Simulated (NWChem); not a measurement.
A series in which one site is exchanged, each optimised at PBE0/def2-SVP with NWChem, gas phase unless a solvent is named. This build's default masses of Se (78.918 u) and Br (79.917 u) are each other's, which moves their modes by up to 0.6 %. For some, no frequency run checked for a minimum. def2 effective core potentials on I; no spin-orbit coupling.

A: Br/C=C\Cl (C₂H₂BrCl; site = Cl)
B: C(/I)=C/Br (C2H2BrI; site = I)
C: Br/C=C\F (C2H2BrF; site = F)
D: Br/C=C\Br (C2H2Br2; site = Br)

Values for A:

```
Item                                           Result
---------------------------------------------  ------
dipole (D), PBE0/def2-SVP                        1.67
orbital gap (eV), PBE0/def2-SVP                  6.77
static polarisability, PBE0/def2-SVPD (bohr³)    60.8
```

Task: How do these values change for the other members?

Result: 
```
change from A                                      B      C      D
---------------------------------------------  -----  -----  -----
dipole (D), PBE0/def2-SVP                      -0.37  +0.30  -0.13
orbital gap (eV), PBE0/def2-SVP                -0.64  +0.47  -0.13
static polarisability, PBE0/def2-SVPD (bohr³)  +20.5  -13.0   +7.3
```
